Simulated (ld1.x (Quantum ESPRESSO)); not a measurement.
**F: generating and testing an ultrasoft potential**

Do these settings give a usable potential? It is generated, then checked for transferability, scattering, ghosts and hardness.

The numbers are computed with ld1.x (Quantum ESPRESSO) 7.5 (PBE, scalar-relativistic, spin-unpolarised reference atom).

2 further runs of the same task are left out: 2 that didn't finish.

## Step 1: Starting point

Typed settings, in words:

```json
{"element": "fluorine (F, Z = 9)", "type": "ultrasoft", "frozen core": "[He]", "valence charge": "7", "reference configuration": "2s2 2p5", "partial waves": "2s (bound): rcut 0.65, rcutus 0.76 bohr; 2s channel at 3.15 Ry: rcut 0.65, rcutus 0.76 bohr; 2p (bound): rcut 0.65, rcutus 0.85 bohr; 2p channel at -0.35 Ry: rcut 0.65, rcutus 0.85 bohr; 3d channel at 0.15 Ry: rcut 0.70, rcutus 0.85 bohr; 3d channel at 1.5 Ry: rcut 0.70, rcutus 0.85 bohr", "local potential": "all-electron potential smoothed inside 0.70 bohr (lloc = -1)", "core correction": "a·sin(br)/r model core inside 0.50 bohr", "augmentation charge": "PSQ, inside the norm-conserving radii"}
```

An earlier all-electron run gives the scale for the radii.

All-electron outer shells of the reference configuration (PBE, scalar-relativistic, ld1.x):

```
shell  level (eV)  outermost node (bohr)  outermost maximum (bohr)
   1s     -663.37                      –                      0.11
   2s      -29.90                   0.24                      0.76
   2p      -11.11                      –                      0.71
```

## Step 2: Generation

File F.in:

```
 &input
   title='F', zed=9., rel=1, dft='PBE', iswitch=3,
   config='[He] 2s2 2p5 3d-2',
   nld=3, rlderiv=0.95, eminld=-4.0, emaxld=5.0, deld=0.02
 /
 &inputp
   pseudotype=3, tm=.true., lloc=-1, rcloc=0.70,
   nlcc=.true., rcore=0.50,
   which_augfun='PSQ', rmatch_augfun_nc=.true.,
   file_pseudopw='F.UPF', file_wfcaegen='ae.wfc', file_wfcncgen='nc.wfc', file_beta='beta', file_chi='chi', file_wfcusgen='us.wfc'
 /
6
2S  1  0   2.00   0.00  0.65  0.76  0.0
2S  1  0   0.00   3.15  0.65  0.76  0.0
2P  2  1   5.00   0.00  0.65  0.85  0.0
2P  2  1   0.00  -0.35  0.65  0.85  0.0
3D  3  2  -2.00   0.15  0.70  0.85  0.0
3D  3  2  -2.00   1.50  0.70  0.85  0.0
 &test
   configts(1)='2s2 2p5'
 /
```

The run is started by

```console
$ ld1.x < F.in > F.out
```

What the program wrote to F.out (without the banner and most projector matrices):

```text
     Program LD1 v.7.5
     --------------------------- All-electron run ----------------------------

     F
     scalar relativistic calculation

     atomic number is  9.00
     dft =PBE   lsd =0 sic =0 latt =0  beta=0.20 tr2=1.0E-14
     Exchange-correlation= PBE
                           (   1   4   3   4   0   0   0)
     mesh =1105 r(mesh) =  99.76081 a.u. xmin = -7.00 dx = 0.01250
     1 Ry =  13.60569312 eV, c = 137.03599908

     n l     nl                  e(Ry)          e(Ha)          e(eV)
     1 0     1S 1( 2.00)       -48.7570       -24.3785      -663.3734
     2 0     2S 1( 2.00)        -2.1976        -1.0988       -29.8996
     2 1     2P 1( 5.00)        -0.8167        -0.4083       -11.1117

     final scf error:  6.3E-15 reached in  26 iterations

     Etot =    -199.489330 Ry,     -99.744665 Ha,   -2714.190600 eV

     Ekin =     199.322998 Ry,      99.661499 Ha,    2711.927538 eV
     Encl =    -477.724055 Ry,    -238.862027 Ha,   -6499.766885 eV
     Eh   =      99.339620 Ry,      49.669810 Ha,    1351.584389 eV
     Exc  =     -20.427893 Ry,     -10.213946 Ha,    -277.935642 eV

     normalization and overlap integrals

     s(1S/1S) =  1.000000  <r> =   0.1763  <r2> =    0.0420  r(max) =   0.1139
     s(2S/2S) =  1.000000  <r> =   1.0034  <r2> =    1.2282  r(max) =   0.7617
     s(2P/2P) =  1.000000  <r> =   1.1050  <r2> =    1.6384  r(max) =   0.7066

     ------------------------ End of All-electron run ------------------------

     --------------------- Generating US pseudopotential ---------------------

      Generating local potential from pseudized AE potential:
      Matching radius rcloc =   0.7000

      Local pseudo, rcloc= 0.707 Estimated cut-off energy=    48.44 Ry

      Computing core charge for nlcc:

       r > 0.50 : true rho core
       r < 0.50 : rho core = a sin(br)/r    a=   1.37  b=   5.47

      Integrated core pseudo-charge :   0.16
      Wfc-us  2S rcutus= 0.762  Estimated cut-off energy=    76.50 Ry
      Wfc-us  2S rcutus= 0.762  Estimated cut-off energy=    87.29 Ry
      Wfc-us  2P rcutus= 0.842  Estimated cut-off energy=   107.07 Ry
      Wfc-us  2P rcutus= 0.842  Estimated cut-off energy=   108.32 Ry
      Wfc-us  3D rcutus= 0.842  Estimated cut-off energy=   143.19 Ry
      Wfc-us  3D rcutus= 0.842  Estimated cut-off energy=   144.33 Ry

     Q pseudized with Bessel functions
     Expected ecutrho=     796.4332 due to l1=  2   l2=  2

     ------------------- End of pseudopotential generation -------------------

     [... the all-electron block is printed once more ...]


     Computing logarithmic derivative in   0.94795
     Computing logarithmic derivative in   0.94795
     Computing the partial wave expansion
     R is outside the sphere for l=    0 j= 0.00
     R is outside the sphere for l=    0 j= 0.00
     R is outside the sphere for l=    1 j= 0.00
     R is outside the sphere for l=    1 j= 0.00
     R is outside the sphere for l=    2 j= 0.00
     R is outside the sphere for l=    2 j= 0.00

     ---------------------- Testing the pseudopotential ----------------------

     F
     scalar relativistic calculation

     atomic number is  9.00   valence charge is  7.00
     dft =PBE   lsd =0 sic =0 latt =0  beta=0.20 tr2=1.0E-14
     mesh =1105 r(mesh) =  99.76081 xmin = -7.00 dx = 0.01250

     n l     nl             e AE (Ry)        e PS (Ry)    De AE-PS (Ry)
     1 0     2S   1( 2.00)       -2.19758       -2.19763        0.00005
     2 1     2P   1( 5.00)       -0.81670       -0.81672        0.00002

     eps = 7.0E-15  iter =  5

     Etot =    -199.489330 Ry,     -99.744665 Ha,   -2714.190600 eV
     Etotps =   -48.666779 Ry,     -24.333390 Ha,    -662.145261 eV

     Ekin =      31.540879 Ry,      15.770439 Ha,     429.135515 eV
     Encl =    -118.789683 Ry,     -59.394841 Ha,   -1616.215968 eV
     Ehrt =      42.570600 Ry,      21.285300 Ha,     579.202519 eV
     Ecxc =      -9.434402 Ry,      -4.717201 Ha,    -128.361574 eV
     (Ecc =      -0.184154 Ry,      -0.092077 Ha,      -2.505547 eV)
     Epseu=       5.445827 Ry,       2.722913 Ha,      74.094247 eV

     ---------------------- End of pseudopotential test ----------------------
```

Wall time 0.66 s (1 thread, shared host). (Generation and the later configuration tests together.)

All-electron and pseudo partial waves u(r) = r·R(r), from the program's wave files:

| r (bohr) | 2p AE | 2p PS | 2s AE | 2s PS |
| --- | --- | --- | --- | --- |
| 0.042 | 0.0313 | 0.0113 | -0.3475 | 0.0877 |
| 0.085 | 0.1067 | 0.0454 | -0.4513 | 0.1769 |
| 0.128 | 0.2027 | 0.1003 | -0.4073 | 0.2648 |
| 0.170 | 0.3030 | 0.1706 | -0.2862 | 0.3487 |
| 0.212 | 0.4014 | 0.2534 | -0.1277 | 0.4301 |
| 0.255 | 0.4954 | 0.3463 | 0.0473 | 0.5102 |
| 0.298 | 0.5800 | 0.4423 | 0.2195 | 0.5866 |
| 0.340 | 0.6523 | 0.5343 | 0.3758 | 0.6568 |
| 0.382 | 0.7145 | 0.6203 | 0.5158 | 0.7222 |
| 0.425 | 0.7679 | 0.6988 | 0.6403 | 0.7838 |
| 0.467 | 0.8104 | 0.7639 | 0.7428 | 0.8380 |
| 0.510 | 0.8447 | 0.8172 | 0.8288 | 0.8871 |
| 0.552 | 0.8699 | 0.8561 | 0.8954 | 0.9284 |
| 0.595 | 0.8881 | 0.8834 | 0.9473 | 0.9634 |
| 0.638 | 0.8996 | 0.8996 | 0.9845 | 0.9909 |
| 0.680 | 0.9051 | 0.9066 | 1.0084 | 1.0102 |
| 0.722 | 0.9057 | 0.9070 | 1.0216 | 1.0218 |
| 0.765 | 0.9021 | 0.9026 | 1.0257 | 1.0257 |
| 0.807 | 0.8950 | 0.8951 | 1.0219 | 1.0219 |
| 0.850 | 0.8847 | 0.8847 | 1.0115 | 1.0115 |
| 0.892 | 0.8722 | 0.8722 | 0.9959 | 0.9959 |
| 0.935 | 0.8573 | 0.8573 | 0.9756 | 0.9756 |
| 0.977 | 0.8411 | 0.8411 | 0.9523 | 0.9523 |
| 1.020 | 0.8232 | 0.8232 | 0.9257 | 0.9257 |
| 1.062 | 0.8048 | 0.8048 | 0.8977 | 0.8977 |
| 1.105 | 0.7852 | 0.7852 | 0.8675 | 0.8675 |

## Step 3: Configuration tests

File F.test.in:

```
 &input
   title='F', zed=9., rel=1, dft='PBE', iswitch=2,
   config='[He] 2s2 2p5 3d-2'
 /
 &test
   file_pseudo='F.UPF', nconf=8,
   configts(1)='2s2 2p5',
   configts(2)='2s2 2p4',
   configts(3)='2s2 2p3',
   configts(4)='2s2 2p2',
   configts(5)='2s1 2p5',
   configts(6)='2s2 2p1',
   configts(7)='2s2 2p5.3',
   configts(8)='2s2 2p4.5'
 /
```

The run is started by

```console
$ ld1.x < F.test.in > F.test.out
```

F.test.out, the pseudopotential blocks, cut to the lines that bear on the results:

```text
     ---------------------- Testing the pseudopotential ----------------------

     F
     scalar relativistic calculation

     atomic number is  9.00   valence charge is  7.00
     dft =PBE   lsd =0 sic =0 latt =0  beta=0.20 tr2=1.0E-14
     mesh =1105 r(mesh) =  99.76081 xmin = -7.00 dx = 0.01250

     n l     nl             e AE (Ry)        e PS (Ry)    De AE-PS (Ry)
     1 0     2S   1( 2.00)       -2.19758       -2.19763        0.00005
     2 1     2P   1( 5.00)       -0.81670       -0.81672        0.00002

     eps = 7.0E-15  iter =  5

     Etot =    -199.489330 Ry,     -99.744665 Ha,   -2714.190600 eV
     Etotps =   -48.666779 Ry,     -24.333390 Ha,    -662.145261 eV

     Ekin =      31.540879 Ry,      15.770439 Ha,     429.135515 eV
     Encl =    -118.789683 Ry,     -59.394841 Ha,   -1616.215968 eV
     Ehrt =      42.570600 Ry,      21.285300 Ha,     579.202519 eV
     Ecxc =      -9.434402 Ry,      -4.717201 Ha,    -128.361574 eV
     (Ecc =      -0.184154 Ry,      -0.092077 Ha,      -2.505547 eV)
     Epseu=       5.445827 Ry,       2.722913 Ha,      74.094247 eV

     ---------------------- End of pseudopotential test ----------------------

     ---------------------- Testing the pseudopotential ----------------------

     F
     [...]
     n l     nl             e AE (Ry)        e PS (Ry)    De AE-PS (Ry)
     1 0     2S   1( 2.00)       -3.48292       -3.47780       -0.00512  !
     2 1     2P   1( 4.00)       -2.08065       -2.07548       -0.00517  !

     eps = 2.9E-15  iter = 16

     Etot =    -198.064175 Ry,     -99.032088 Ha,   -2694.800384 eV
     Etotps =   -47.243319 Ry,     -23.621660 Ha,    -642.778103 eV
     dEtot_ae =       1.425155 Ry
     dEtot_ps =       1.423460 Ry,   Delta E=       0.001695 Ry

     [...]
     ---------------------- End of pseudopotential test ----------------------

     ---------------------- Testing the pseudopotential ----------------------

     F
     [...]
     n l     nl             e AE (Ry)        e PS (Ry)    De AE-PS (Ry)
     1 0     2S   1( 2.00)       -4.99731       -4.96440       -0.03291  !
     2 1     2P   1( 3.00)       -3.60167       -3.56723       -0.03444  !

     eps = 6.4E-15  iter = 31

     Etot =    -195.242940 Ry,     -97.621470 Ha,   -2656.415526 eV
     Etotps =   -44.438780 Ry,     -22.219390 Ha,    -604.620400 eV
     dEtot_ae =       4.246390 Ry
     dEtot_ps =       4.227999 Ry,   Delta E=       0.018390 Ry

     [...]
     ---------------------- End of pseudopotential test ----------------------
```

5 tests gave no usable energy difference (2s2 2p2; 2s1 2p5; 2s2 2p1; 2s2 2p5.3; others); the test run stopped with "negative rho".

The tests as a table, with energies relative to 2s2 2p5.

```csv
valence configuration,charge,ΔE all-electron (eV),error AE − PS (meV)
2s2 2p4,+1,19.390,+23
2s2 2p3,+2,57.775,+250
```

## Step 4: Logarithmic derivatives

Taken from the files of the generation run. The phase is arctan(r·u′/u) with u = r·R, unwrapped, with energies in Ry. A pole is an energy at which the radial function vanishes at the test radius. The pseudo phase is shifted by a multiple of π to meet the all-electron one at the reference energy. Levels narrower than the energy grid can be missing from the poles. The last column is the largest difference on the grid between −1 and +1 Ry.

| channel | radius (bohr) | reference (Ry) | poles AE | poles PS | window around the reference with phases within 0.05 rad (Ry) | largest difference near zero (rad) |
| --- | --- | --- | --- | --- | --- | --- |
| s | 0.95 | -2.20 | none | none | the whole range | 0.000 |
| p | 0.95 | -0.82 | none | none | the whole range | 0.000 |
| d | 0.95 | 0.15 | none | none | the whole range | 0.000 |

Phases (rad) along the scan:

| E (Ry) | p AE | p PS | d AE | d PS |
| --- | --- | --- | --- | --- |
| -4.00 | 0.803 | 0.802 | 1.222 | 1.222 |
| -3.52 | 0.714 | 0.714 | 1.213 | 1.213 |
| -3.04 | 0.601 | 0.600 | 1.204 | 1.204 |
| -2.56 | 0.454 | 0.454 | 1.195 | 1.195 |
| -2.08 | 0.266 | 0.266 | 1.185 | 1.185 |
| -1.60 | 0.035 | 0.035 | 1.173 | 1.173 |
| -1.12 | -0.226 | -0.226 | 1.162 | 1.162 |
| -0.64 | -0.486 | -0.486 | 1.149 | 1.149 |
| -0.16 | -0.715 | -0.715 | 1.135 | 1.135 |
| 0.32 | -0.900 | -0.900 | 1.120 | 1.120 |
| 0.80 | -1.044 | -1.045 | 1.103 | 1.103 |
| 1.28 | -1.157 | -1.157 | 1.085 | 1.085 |
| 1.76 | -1.245 | -1.245 | 1.066 | 1.066 |
| 2.24 | -1.315 | -1.316 | 1.044 | 1.044 |
| 2.72 | -1.372 | -1.373 | 1.019 | 1.019 |
| 3.20 | -1.420 | -1.421 | 0.992 | 0.992 |
| 3.68 | -1.460 | -1.461 | 0.962 | 0.962 |
| 4.16 | -1.495 | -1.496 | 0.927 | 0.927 |
| 4.64 | -1.526 | -1.527 | 0.888 | 0.888 |

## Step 5: Plane-wave convergence, by spherical Bessel functions

A separate test, outside the generator: the pseudo-atom's Hamiltonian at the reference potential is diagonalised in spherical Bessel functions j_l(qr) that vanish at 20 bohr, with q² up to the cutoff.

All-electron valence levels (Ry): 2s -2.1976, 2p -0.8167. The lowest levels of each channel (Ry) by cutoff; the last column sums, over occupied levels, occupation times the distance from the level at 400 Ry. A positive value at high cutoff is not a bound level.

| cutoff (Ry) | s #1 | p #1 | d #1 | Σ f·Δε (mRy) |
| --- | --- | --- | --- | --- |
| 8 | -2.0004 | -0.0088 | 0.0803 | 4433.9 |
| 21 | -2.1919 | -0.2349 | 0.0803 | 2920.7 |
| 45 | -2.1953 | -0.6664 | 0.0803 | 756.2 |
| 70 | -2.1972 | -0.7923 | 0.0803 | 123.2 |
| 100 | -2.1973 | -0.8156 | 0.0803 | 6.4 |
| 120 | -2.1975 | -0.8164 | 0.0803 | 2.0 |
| 180 | -2.1976 | -0.8166 | 0.0803 | 0.7 |
| 230 | -2.1976 | -0.8167 | 0.0803 | 0.2 |
| 400 | -2.1976 | -0.8167 | 0.0803 | 0.0 |

The sum stays within 10 mRy from 100 Ry and within 1 mRy from 180 Ry. The sum leaves out empty levels, which can need more. Ghost test: no level below the all-electron spectrum of its channel (s, p, d tested).

## Step 6: Results

| quantity | value |
| --- | --- |
| cutoffs for 10 and 1 mRy, occupied levels | 100 Ry and 180 Ry |
| bound ghosts | none found |
| largest test error (AE − PS) | +250 meV, for 2s2 2p3 (5 tests unsolved) |
| largest phase difference near zero energy, channels read | 0.000 rad |
| lowest eigenvalue of the overlap (Bessel basis) | 0.320 (d) |
| density cutoff estimated by the generator | 796 Ry |

By total energies transferability is poor: the largest error is 250 meV on 57.8 eV, for 2s2 2p3. That test lies far up in energy; among those under 40 eV, nearer to bonding, the largest error is 23 meV. The test run broke off, so later configurations gave nothing; the verdict rests on few tests. It counts as hard, with 100 Ry needed at the looser tolerance. The slowest occupied level is 2p: taken alone it needs 110 Ry to come within 1 mRy, against 55 Ry for 2s. It is free of bound ghosts as far as tested. Near zero energy the phases of the channels with partial waves agree within 0.001 rad. These are tests on the free atom; a crystal test is still owed.
